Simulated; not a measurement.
# B3Cl2: one candidate structure, part 2 of 3

Where does B3Cl2 go from the start given, anti-tetradymite type (R-3m, No. 166)?

DFT PBE, scalar-relativistic, plane waves, PAW.

**3. A loose first relaxation**

Contents of input.yaml:

```yaml
crystal:
  lattice:
    - [1.650747645, 0.9530595972, 7.6520526858]
    - [-1.650747645, 0.9530595972, 7.6520526858]
    - [0.0, -1.9061191944, 7.6520526858]
  atoms:
    - { symbol: B, position: [0.0, 0.0, 0.0] }
    - { symbol: B, position: [0.2095, 0.2095, 0.2095] }
    - { symbol: B, position: [0.7905, 0.7905, 0.7905] }
    - { symbol: Cl, position: [0.4, 0.4, 0.4] }
    - { symbol: Cl, position: [0.6, 0.6, 0.6] }
basis:
  ecutwfc: 420
kpoints:
  mp_grid: { grid: [6, 6, 6] }
hamiltonian:
  xc: pbe
scf:
  occupations: { method: gaussian, width: 0.1 }
  lower_state_search: "off"
output:
  forces: true
  stress: true
  eigenvalues: true
relax:
  adjacent_minimum: "off"
  f_tol: 0.04
  max_steps: 70
  cell: { stress_tol: 0.4 }
```

The run is started by

```console
$ dft run input.yaml --threads 1 --pin off --max-ram 2560MiB --backend cpu --events-out ev --progress --plain --runs-dir out
```

The program printed:

```text
Warning: RAYON_NUM_THREADS=1 ignored (pool sized by the plan → 1); use --threads N
basis.fft_grid_basis auto: the FFT boxes are laid along the combinations [[1, 0, -1], [0, 1, -1], [0, 0, 1]] of the cell's own vectors, 3.301, 3.301 and 7.886 Å long. The dense box has 24×24×54 points. Along the cell's own vectors, as sized, it would have 54×54×54, 5.06 times as many. Of the 12 symmetry operations that the crystal satisfies within crystal.symmetry.tolerance (time reversal apart; of a slab, those that keep its plane) the dense box along the cell's own vectors carries 12, and the one as laid loses 8 of those. basis.fft_grid_basis: typed keeps the cell's own vectors: state it where this run's energies or levels are differenced outside the engine with another run's, or held beside a run that keeps those vectors.
Engine: dft, x86_64-unknown-linux-gnu
Pseudopotentials: kind: paw
Pseudopotential: B, paw, valence charge 3, recommended cutoff 420 eV (normal), B.paw
Pseudopotential: Cl, paw, valence charge 7, recommended cutoff 420 eV (normal), Cl.paw
Functional definition: PBE
  parameter kappa = 0.804
  parameter beta = 0.06672455060314922
  exchange = pbe_x(kappa = kappa, mu = beta*pi^2/3)
  correlation = pbe_c(beta = beta)
Crystal: 5 atoms, lattice volume = 72.232 Å³
Basis set: ecut = 420 eV, 1411 PW (Γ), FFT grids on a1−a3, a2−a3, a3, exchange–correlation on 48×48×108 points (8 copies of the dense FFT grid, shifted against one another)
Bands: 17, of which v1, the nominal top of the filled ones, is band 12 counted from 1 (11 counted from 0)
Symmetry: 12 space group operations
Space group: R-3m (ITA 166), of the structure as read, at distance tolerance 4.2e-5 Å
k-points: 32 of 216
Non-local potential: B, projectors of the file, l = 0: 2, l = 1: 2, l = 2: 1
Non-local potential: Cl, projectors of the file, l = 0: 2, l = 1: 2, l = 2: 2
PAW form: soft (Blöchl's): semilocal exchange-correlation on the pseudo side does not see the compensation charge
PAW one-centre angular grid: B, 110 points (default); XC on 64 Gauss nodes
PAW one-centre angular grid: Cl, 110 points (default); XC on 64 Gauss nodes
Initial density: superposition of atomic densities (neutral atoms: chi_scale 0, normalization atom), corrected by the library's trained network
Initial wavefunctions: pseudopotential atomic-orbital guess
Functional: x = pbe(κ = 0.804, μ = 0.2195149727645171), c = pbe(β = 0.06672455060314922)
SCF iter   1: F=—  HF=-2616.454079 eV  |F-HF|=—  |Δ(HF+E_count)|=         —  Δρ=3.17e-3  dr2=1.90e-2  ethr=1.77e-3  ⟨swp⟩=5.5  Hψ=2744  notcnv=0
preconditioner: auto → Kerker (q_TF=auto, 2.255 Å⁻¹)  [metal: Δε(μ)=0.024 eV  Ē_g=9.622 eV  σ=0.100 eV  W_gap=0.13  n_scr=10 (ndim 8)  ℏωp=21.0 eV  f_vac=0.000  D(μ)=2.76/eV (n_scr^D=30)]
SCF iter   2: F=—  HF=-2616.450463 eV  |F-HF|=—  |Δ(HF+E_count)|=   3.62e-3  Δρ=1.73e-3  dr2=4.61e-3  ethr=8.26e-5  ⟨swp⟩=1.2  Hψ=809  notcnv=0
SCF iter   3: F=—  HF=-2616.450228 eV  |F-HF|=—  |Δ(HF+E_count)|=   2.35e-4  Δρ=4.67e-4  dr2=3.87e-4  ethr=2.00e-5  ⟨swp⟩=2.0  Hψ=817  notcnv=0
SCF iter   4: F=—  HF=-2616.450255 eV  |F-HF|=—  |Δ(HF+E_count)|=   2.69e-5  Δρ=1.38e-4  dr2=2.32e-5  ethr=1.68e-6  ⟨swp⟩=2.4  Hψ=819  notcnv=0
SCF iter   5: F=—  HF=-2616.450272 eV  |F-HF|=—  |Δ(HF+E_count)|=   1.63e-5  Δρ=3.08e-5  dr2=2.15e-6  ethr=1.01e-7  ⟨swp⟩=2.2  Hψ=851  notcnv=0
SCF iter   6: F=—  HF=-2616.450272 eV  |F-HF|=—  |Δ(HF+E_count)|=   5.63e-7  Δρ=1.15e-5  dr2=1.19e-7  ethr=9.34e-9  ⟨swp⟩=2.1  Hψ=799  notcnv=0
SCF iter   7: F=-2616.450272 eV  HF=-2616.450272 eV  |F-HF|=2.05e-9  |Δ(HF+E_count)|=   2.86e-8  Δρ=3.21e-6  dr2=1.66e-8  ethr=4.35e-10  ⟨swp⟩=6.8  Hψ=2406  notcnv=0
SCF 1 converged in 7 iterations: F = -2616.450272 eV  dr2 = 1.66e-8
relax step   1: F+E_penalty+E_count = -2616.45027227 eV  Δ(F+E_penalty+E_count) = +0.000e0 eV  max|allowed force component| = 1.851e0 eV/Å  Δτ_max = 0.0000 Å  P = -2.003 GPa  Ω = 72.232 Å³  (7 SCF iters, dr2 threshold 1.00e-7 eV, accepted)
Crystal: 5 atoms, lattice volume = 69.180 Å³
Basis set: ecut = 420 eV, 1363 PW (Γ), FFT grids on a1−a3, a2−a3, a3, exchange–correlation on 48×48×108 points (8 copies of the dense FFT grid, shifted against one another)
Initial density: handed on by an earlier stage of this run
Initial wavefunctions: those handed on with the density
iter 1 solved again at ethr=6.38e-4 eV; its pass at ethr=3.10e-3 eV (dr2=1.47e-1 eV) is discarded
SCF iter   1: F=—  HF=-2617.352904 eV  |F-HF|=—  |Δ(HF+E_count)|=         —  Δρ=8.35e-3  dr2=1.72e-1  ethr=6.38e-4  ⟨swp⟩=1.0  Hψ=3666  notcnv=0
eigensolver tolerance schedule calibrated: the retry pair's looser diagonalisation under-reported the residual by θ = 0.15 (0.22/decade); ethr = c·dr2/N_el runs at the constant in force after the calibration composes with the one it found (an armed cap, an earlier calibration), c = 2.1e-2
preconditioner: auto → Kerker (q_TF=auto, 2.271 Å⁻¹)  [metal: Δε(μ)=0.022 eV  Ē_g=9.604 eV  σ=0.100 eV  W_gap=0.12  n_scr=10 (ndim 8)  ℏωp=21.4 eV  f_vac=0.000  D(μ)=2.05/eV (n_scr^D=16)]
SCF iter   2: F=—  HF=-2617.333667 eV  |F-HF|=—  |Δ(HF+E_count)|=   1.92e-2  Δρ=4.74e-3  dr2=4.51e-2  ethr=1.59e-4  ⟨swp⟩=1.7  Hψ=575  notcnv=0
SCF iter   3: F=—  HF=-2617.325610 eV  |F-HF|=—  |Δ(HF+E_count)|=   8.06e-3  Δρ=1.12e-3  dr2=2.24e-3  ethr=4.18e-5  ⟨swp⟩=2.2  Hψ=801  notcnv=0
SCF iter   4: F=—  HF=-2617.325381 eV  |F-HF|=—  |Δ(HF+E_count)|=   2.30e-4  Δρ=3.39e-4  dr2=1.14e-4  ethr=2.07e-6  ⟨swp⟩=2.1  Hψ=798  notcnv=0
SCF iter   5: F=—  HF=-2617.325400 eV  |F-HF|=—  |Δ(HF+E_count)|=   1.95e-5  Δρ=6.94e-5  dr2=6.15e-6  ethr=1.06e-7  ⟨swp⟩=2.0  Hψ=899  notcnv=0
SCF iter   6: F=—  HF=-2617.325402 eV  |F-HF|=—  |Δ(HF+E_count)|=   2.16e-6  Δρ=2.13e-5  dr2=5.92e-7  ethr=4.63e-10  ⟨swp⟩=5.2  Hψ=2525  notcnv=0
SCF iter   7: F=-2617.325402 eV  HF=-2617.325402 eV  |F-HF|=7.80e-9  |Δ(HF+E_count)|=   3.68e-8  Δρ=5.16e-6  dr2=2.43e-8  ethr=4.63e-10  ⟨swp⟩=4.0  Hψ=1652  notcnv=0
SCF 2 converged in 7 iterations: F = -2617.325402 eV  dr2 = 2.43e-8
relax step   2: F+E_penalty+E_count = -2617.32540241 eV  Δ(F+E_penalty+E_count) = -8.751e-1 eV  max|allowed force component| = 2.423e0 eV/Å  Δτ_max = 0.1915 Å  P = -5.647 GPa  Ω = 69.180 Å³  energy of the carried Pulay correction = +1.075e-3 eV  (7 SCF iters, dr2 threshold 5.00e-7 eV, accepted)
Crystal: 5 atoms, lattice volume = 66.276 Å³
Basis set: ecut = 420 eV, 1327 PW (Γ), FFT grids on a1−a3, a2−a3, a3, exchange–correlation on 48×48×108 points (8 copies of the dense FFT grid, shifted against one another)
SCF iter   1: F=—  HF=-2618.629685 eV  |F-HF|=—  |Δ(HF+E_count)|=         —  Δρ=1.84e-2  dr2=1.09e0  ethr=3.10e-3  ⟨swp⟩=6.2  Hψ=2816  notcnv=0
preconditioner: auto → Kerker (q_TF=auto, 2.287 Å⁻¹)  [metal: Δε(μ)=0.060 eV  Ē_g=9.651 eV  σ=0.100 eV  W_gap=0.32  n_scr=10 (ndim 8)  ℏωp=21.9 eV  f_vac=0.000  D(μ)=1.71/eV (n_scr^D=4)]
SCF iter   2: F=—  HF=-2618.509266 eV  |F-HF|=—  |Δ(HF+E_count)|=   1.20e-1  Δρ=8.25e-3  dr2=2.13e-1  ethr=3.10e-3  ⟨swp⟩=1.1  Hψ=802  notcnv=0  defer=1
SCF iter   3: F=—  HF=-2618.479121 eV  |F-HF|=—  |Δ(HF+E_count)|=   3.01e-2  Δρ=2.24e-3  dr2=5.41e-3  ethr=9.24e-4  ⟨swp⟩=1.6  Hψ=567  notcnv=0  defer=25
SCF iter   4: F=—  HF=-2618.477978 eV  |F-HF|=—  |Δ(HF+E_count)|=   1.14e-3  Δρ=6.46e-4  dr2=1.49e-3  ethr=2.35e-5  ⟨swp⟩=2.7  Hψ=799  notcnv=0  defer=25
SCF iter   5: F=—  HF=-2618.477895 eV  |F-HF|=—  |Δ(HF+E_count)|=   8.24e-5  Δρ=3.27e-4  dr2=1.31e-4  ethr=6.49e-6  ⟨swp⟩=1.5  Hψ=539  notcnv=0  defer=25
SCF iter   6: F=—  HF=-2618.477899 eV  |F-HF|=—  |Δ(HF+E_count)|=   3.93e-6  Δρ=7.68e-5  dr2=6.95e-6  ethr=5.68e-7  ⟨swp⟩=1.4  Hψ=653  notcnv=0  defer=25
SCF iter   7: F=-2618.477899 eV  HF=-2618.477900 eV  |F-HF|=1.81e-7  |Δ(HF+E_count)|=   2.61e-7  Δρ=1.95e-5  dr2=4.58e-7  ethr=2.17e-9  ⟨swp⟩=5.8  Hψ=2481  notcnv=0
SCF 3 converged in 7 iterations: F = -2618.477899 eV  dr2 = 4.58e-7
relax step   3: F+E_penalty+E_count = -2618.47789948 eV  Δ(F+E_penalty+E_count) = -1.152e0 eV  max|allowed force component| = 3.107e0 eV/Å  Δτ_max = 0.1963 Å  P = -7.049 GPa  Ω = 66.276 Å³  energy of the carried Pulay correction = +2.143e-3 eV  (7 SCF iters, dr2 threshold 5.00e-7 eV, accepted)
[... from here on, the SCF cycles and remarks between the steps are left out ...]
relax step   4: F+E_penalty+E_count = -2619.83213140 eV  Δ(F+E_penalty+E_count) = -1.354e0 eV  max|allowed force component| = 3.417e0 eV/Å  Δτ_max = 0.1958 Å  P = -5.441 GPa  Ω = 63.785 Å³  energy of the carried Pulay correction = +3.095e-3 eV  (7 SCF iters, dr2 threshold 5.00e-7 eV, accepted)
relax step   5: F+E_penalty+E_count = -2620.99035928 eV  Δ(F+E_penalty+E_count) = -1.158e0 eV  max|allowed force component| = 2.256e0 eV/Å  Δτ_max = 0.1949 Å  P = -3.350 GPa  Ω = 62.869 Å³  energy of the carried Pulay correction = +3.453e-3 eV  (8 SCF iters, dr2 threshold 5.00e-7 eV, accepted)
relax step   6: F+E_penalty+E_count = -2621.86797093 eV  Δ(F+E_penalty+E_count) = -8.776e-1 eV  max|allowed force component| = 6.124e-1 eV/Å  Δτ_max = 0.1945 Å  P = -1.431 GPa  Ω = 62.308 Å³  energy of the carried Pulay correction = +3.676e-3 eV  (7 SCF iters, dr2 threshold 5.00e-7 eV, accepted)
relax step   7: F+E_penalty+E_count = -2622.05296156 eV  Δ(F+E_penalty+E_count) = -1.850e-1 eV  max|allowed force component| = 6.042e-1 eV/Å  Δτ_max = 0.1013 Å  P = +0.530 GPa  Ω = 62.724 Å³  energy of the carried Pulay correction = +3.511e-3 eV  (8 SCF iters, dr2 threshold 5.00e-7 eV, accepted)
relax step   8: F+E_penalty+E_count = -2622.21205471 eV  Δ(F+E_penalty+E_count) = -1.591e-1 eV  max|allowed force component| = 4.285e-1 eV/Å  Δτ_max = 0.0609 Å  P = +0.344 GPa  Ω = 64.272 Å³  energy of the carried Pulay correction = +2.906e-3 eV  (7 SCF iters, dr2 threshold 5.00e-7 eV, accepted)
relax step   9: F+E_penalty+E_count = -2622.28961804 eV  Δ(F+E_penalty+E_count) = -7.756e-2 eV  max|allowed force component| = 5.420e-1 eV/Å  Δτ_max = 0.1160 Å  P = +4.104 GPa  Ω = 65.404 Å³  energy of the carried Pulay correction = +2.472e-3 eV  (8 SCF iters, dr2 threshold 5.00e-7 eV, accepted)
relax step  10: F+E_penalty+E_count = -2622.36179355 eV  Δ(F+E_penalty+E_count) = -7.218e-2 eV  max|allowed force component| = 1.331e-1 eV/Å  Δτ_max = 0.0073 Å  P = +0.458 GPa  Ω = 69.207 Å³  energy of the carried Pulay correction = +1.066e-3 eV  (12 SCF iters, dr2 threshold 5.00e-7 eV, accepted)
relax step  11: F+E_penalty+E_count = -2622.37015399 eV  Δ(F+E_penalty+E_count) = -8.360e-3 eV  max|allowed force component| = 2.863e-1 eV/Å  Δτ_max = 0.0388 Å  P = +0.401 GPa  Ω = 71.345 Å³  energy of the carried Pulay correction = +3.079e-4 eV  (7 SCF iters, dr2 threshold 5.00e-7 eV, accepted)
relax step  12: F+E_penalty+E_count = -2622.34697848 eV  Δ(F+E_penalty+E_count) = +2.318e-2 eV  max|allowed force component| = 2.615e-1 eV/Å  Δτ_max = 0.0627 Å  P = -1.744 GPa  Ω = 75.988 Å³  energy of the carried Pulay correction = -1.262e-3 eV  (12 SCF iters, dr2 threshold 5.00e-7 eV, rejected (line search))
relax step  13: F+E_penalty+E_count = -2622.37843651 eV  Δ(F+E_penalty+E_count) = -8.283e-3 eV  max|allowed force component| = 3.167e-2 eV/Å  Δτ_max = 0.0207 Å  P = +0.201 GPa  Ω = 72.587 Å³  energy of the carried Pulay correction = -1.220e-4 eV  (12 SCF iters, accepted)
relax step  14: F+E_penalty+E_count = -2622.39313513 eV  Δ(F+E_penalty+E_count) = -1.470e-2 eV  max|allowed force component| = 3.196e-2 eV/Å  Δτ_max = 0.0000 Å  P = +0.384 GPa  Ω = 72.587 Å³  stress off target by 6.73e-1 GPa  SCF on the basis re-selected at this cell (its energy is not comparable with the rows above)  (6 SCF iters)
relax step  15: F+E_penalty+E_count = -2622.39749469 eV  Δ(F+E_penalty+E_count) = -4.360e-3 eV  max|allowed force component| = 1.378e-2 eV/Å  Δτ_max = 0.0229 Å  P = +0.152 GPa  Ω = 74.226 Å³  energy of the carried Pulay correction = -8.802e-4 eV  (7 SCF iters, dr2 threshold 5.00e-7 eV, accepted)
relax step  16: F+E_penalty+E_count = -2622.39937846 eV  Δ(F+E_penalty+E_count) = -1.884e-3 eV  max|allowed force component| = 1.415e-2 eV/Å  Δτ_max = 0.0275 Å  P = +0.039 GPa  Ω = 76.240 Å³  energy of the carried Pulay correction = -2.150e-3 eV  (9 SCF iters, dr2 threshold 5.00e-7 eV, accepted)
relax step  17: F+E_penalty+E_count = -2622.39919613 eV  Δ(F+E_penalty+E_count) = +1.823e-4 eV  max|allowed force component| = 4.818e-3 eV/Å  Δτ_max = 0.0096 Å  P = +0.017 GPa  Ω = 77.005 Å³  energy of the carried Pulay correction = -2.694e-3 eV  (10 SCF iters, accepted)
Basis set: ecut = 420 eV, 1479 PW (Γ), FFT grids on a1−a3, a2−a3, a3, exchange–correlation on 48×48×144 points (8 copies of the dense FFT grid, shifted against one another)
iter 1 solved again at ethr=1.60e-6 eV; its pass at ethr=3.10e-3 eV (dr2=3.67e-4 eV) is discarded
SCF iter   1: F=—  HF=-2622.402458 eV  |F-HF|=—  |Δ(HF+E_count)|=         —  Δρ=1.15e-4  dr2=9.40e-6  ethr=1.60e-6  ⟨swp⟩=2.4  Hψ=4363  notcnv=0
preconditioner: auto → none  [metal: Δε(μ)=0.020 eV  Ē_g=10.567 eV  σ=0.100 eV  W_gap=0.11  n_scr=6 (ndim 8)  ℏωp=20.3 eV  f_vac=0.000  D(μ)=6.10/eV (n_scr^D=64)]
SCF iter   2: F=—  HF=-2622.402490 eV  |F-HF|=—  |Δ(HF+E_count)|=   3.20e-5  Δρ=6.02e-5  dr2=2.08e-6  ethr=4.09e-8  ⟨swp⟩=1.7  Hψ=594  notcnv=0
SCF iter   3: F=—  HF=-2622.402495 eV  |F-HF|=—  |Δ(HF+E_count)|=   4.71e-6  Δρ=3.59e-5  dr2=3.68e-6  ethr=9.03e-9  ⟨swp⟩=2.7  Hψ=767  notcnv=0
SCF iter   4: F=—  HF=-2622.402497 eV  |F-HF|=—  |Δ(HF+E_count)|=   2.02e-6  Δρ=2.94e-6  dr2=1.29e-8  ethr=9.03e-9  ⟨swp⟩=1.6  Hψ=580  notcnv=0
iter 5 did not close the SCF: its close was put off for the readings that it lacked (scf_convergence_deferred on its scf_iter line)
SCF iter   5: F=-2622.402497 eV  HF=-2622.402497 eV  |F-HF|=2.61e-10  |Δ(HF+E_count)|=   8.30e-9  Δρ=1.17e-6  dr2=1.22e-9  ethr=5.62e-11  ⟨swp⟩=2.1  Hψ=823  notcnv=0
SCF iter   6: F=-2622.402497 eV  HF=-2622.402497 eV  |F-HF|=2.00e-11  |Δ(HF+E_count)|=   1.18e-9  Δρ=2.70e-7  dr2=6.39e-11  ethr=5.32e-12  ⟨swp⟩=2.7  Hψ=1888  notcnv=0
SCF 18 converged in 6 iterations: F = -2622.402497 eV  dr2 = 6.39e-11
relax step  18: F+E_penalty+E_count = -2622.40249702 eV  Δ(F+E_penalty+E_count) = -3.301e-3 eV  max|allowed force component| = 4.188e-3 eV/Å  Δτ_max = 0.0000 Å  P = +0.017 GPa  Ω = 77.005 Å³  stress off target by 9.32e-2 GPa  SCF on the basis re-selected at this cell (its energy is not comparable with the rows above)  (6 SCF iters)
basis re-selected at this cell: Δ(F+E_penalty+E_count) = -3.301e-3 eV, ΔP = -0.000 GPa vs the last step (what re-selecting the basis moved, of the pressure what is left beyond the Pulay correction that the steps carried, after the strain that the cell walked since its last selection, with what the two solves' SCF thresholds leave and, on support functions, any second-order correction that the steps lacked; it is no measure of the basis error at this ecutwfc). The dense FFT grid was sized anew with the basis: this SCF ran on 24×24×72 points, the steps before it on 24×24×64, so part of this shift can come from that change (see relax.cell in the input reference). This SCF's stress stands 9.32e-2 GPa from its target on what of the cell is left free (relax.cell.stress_tol is 4.00e-1 GPa) and its largest allowed force component is 4.19e-3 eV/Å (relax.f_tol is 4.00e-2 eV/Å): within both
SCF converged after 6 iterations
Free energy (F): -2622.402497 eV
Harris-Foulkes:  -2622.402497 eV  (|F-HF|=2.00e-11)
Internal energy: -2622.371971 eV  (E = F + TS)
E sigma→0 (E₀):  -2622.387234 eV
Entropy (-TS):   -0.030526 eV (-6.105 meV/atom)
Fermi energy:    5.413289 eV
--- Per-component energies (eV) ---
  E_band       = -49.558183
  E_kinetic    = 450.821122
  E_local      = -930.967198  (includes V_loc(G=0)·N_el)
  E_nonlocal   = 96.866938
  E_hartree    = 342.608898
  E_xc         = -304.661206
  E_vxc        = -350.720763  (∫ρ·V_xc dr)
  E_paw        = -1553.345696  (= ΣΔE_a)
  E_vpaw       = -0.776319  (= ΣTr[D̂ρ^β])
  E_aug_tail   = 0.000178  (compensation charges beyond the density's cutoff)
  E_ewald      = -723.695006
  E_smearing   = -0.030526  (= −TS)
  E_closure    = -0.000000  (closes the sum)
  Σ components = -2622.402497   (vs F -2622.402497, Δ=0.00e0)
--- Forces (eV/Å), atoms counted from 1 ---
  atom   1  B      0.00000000     0.00000000    -0.00000000
  atom   2  B      0.00000000     0.00000000     0.00157824
  atom   3  B     -0.00000000    -0.00000000    -0.00157824
  atom   4  Cl    -0.00000000    -0.00000000     0.00418752
  atom   5  Cl     0.00000000     0.00000000    -0.00418752
  max |Σ_I F_I| component: 5.78e-19 eV/Å
--- Stress (GPa, compression-positive) ---
       -0.020716       0.000000      -0.000000
        0.000000      -0.020716       0.000000
       -0.000000       0.000000       0.093183
  P = ⅓ Tr σ = 0.0173 GPa (0.173 kbar)
--- Band table (eV; the first three rows and the last of 32) ---
  k-point 0: bands = ["-14.5854", "-12.9850", "-4.4383", "-3.7582", "-0.0269", "1.6636", "1.6636", "1.9273", "1.9273", "3.5172", "6.8262", "7.2200", "7.2200", "7.6034", "7.6034", "7.6070", "11.5465"]
  k-point 1: bands = ["-14.2003", "-12.6863", "-4.0238", "-3.5138", "-0.6280", "0.2133", "0.5656", "0.7457", "2.0048", "3.9861", "5.5626", "6.4362", "6.4572", "8.1408", "8.1422", "8.9091", "12.2781"]
  k-point 2: bands = ["-13.1912", "-12.0381", "-4.1578", "-3.0221", "-2.5261", "-1.1864", "-0.2472", "0.6503", "1.6052", "2.5343", "4.9849", "5.3346", "5.4258", "8.1860", "8.6906", "9.0784", "10.9150"]
  k-point 31: bands = ["-14.5853", "-12.9852", "-4.3203", "-3.9243", "0.1399", "1.6636", "1.6636", "1.9273", "1.9273", "3.2395", "7.0799", "7.2197", "7.2197", "7.5868", "7.6037", "7.6037", "11.8729"]
--- Relaxed structure (16 steps of the walk, 15 accepted, 2 SCFs on fresh bases) ---
  F+E_penalty+E_count = -2622.40249702 eV   max|allowed force component| = 4.188e-3 eV/Å   (the final SCF, on the basis selected at the relaxed cell)
  cell:  # Å, volume = 77.0053 Å³
    - [1.5165802118036076, 0.8755979935324725, 9.664937880224501]
    - [-1.5165802118036076, 0.8755979935324725, 9.664937880224501]
    - [-2.1048461850493937e-33, -1.751195987064945, 9.664937880224501]
  atoms:
    - { symbol: B, position: [-1.2846356527894435e-19, -1.2846356527894505e-19, -1.284635652789449e-19] }
    - { symbol: B, position: [0.1666971098323027, 0.1666971098323027, 0.1666971098323027] }
    - { symbol: B, position: [0.8333028901676973, 0.8333028901676973, 0.8333028901676973] }
    - { symbol: Cl, position: [0.3777915235249044, 0.3777915235249044, 0.3777915235249044] }
    - { symbol: Cl, position: [0.6222084764750956, 0.6222084764750956, 0.6222084764750956] }
```

Run time: 55 s. Hardware: 1 thread of Intel Xeon at 2.70GHz, shared host; peak memory 0.39 GiB.

Relaxation path:

| step | energy from step 1 (eV/cell) | largest force component (eV/Å) | pressure (GPa) | volume (Å³) |
| --- | --- | --- | --- | --- |
| 1 | 0.0000 | 1.8510 | -2.00 | 72.23 |
| 2 | -0.8751 | 2.4229 | -5.65 | 69.18 |
| 3 | -2.0276 | 3.1067 | -7.05 | 66.28 |
| 4 | -3.3819 | 3.4173 | -5.44 | 63.78 |
| 5 | -4.5401 | 2.2556 | -3.35 | 62.87 |
| 6 | -5.4177 | 0.6124 | -1.43 | 62.31 |
| 7 | -5.6027 | 0.6042 | 0.53 | 62.72 |
| 8 | -5.7618 | 0.4285 | 0.34 | 64.27 |
| 9 | -5.8393 | 0.5420 | 4.10 | 65.40 |
| 10 | -5.9115 | 0.1331 | 0.46 | 69.21 |
| 11 | -5.9199 | 0.2863 | 0.40 | 71.34 |
| 12 | -5.8967 | 0.2615 | -1.74 | 75.99 |
| 13 | -5.9282 | 0.0317 | 0.20 | 72.59 |
| 14 | -5.9429 | 0.0320 | 0.38 | 72.59 |
| 15 | -5.9472 | 0.0138 | 0.15 | 74.23 |
| 16 | -5.9491 | 0.0141 | 0.04 | 76.24 |
| 17 | -5.9489 | 0.0048 | 0.02 | 77.01 |
| 18 | -5.9522 | 0.0042 | 0.02 | 77.01 |

Step 1 is the start. Steps 14, 18 each repeat the geometry before them on a plane-wave basis chosen anew, so the energy can jump there without any move. Step 12 was tried and not accepted.

Lengths and angles in the start's conventional setting:

|  | before | after | change |
| --- | --- | --- | --- |
| a (Å) | 3.301 | 3.033 | -8.1 % |
| b (Å) | 3.301 | 3.033 | -8.1 % |
| c (Å) | 22.956 | 28.995 | +26.3 % |
| volume (Å³/atom) | 14.45 | 15.40 | +6.6 % |
| shortest distance (Å) | 2.314 | 1.751 | -24.3 % |
| space group (0.01 Å) | R-3m | R-3m | same |

The run keeps the 12 symmetry operations of the start, so it could not have lowered the symmetry.

[end of part 2 of 3]
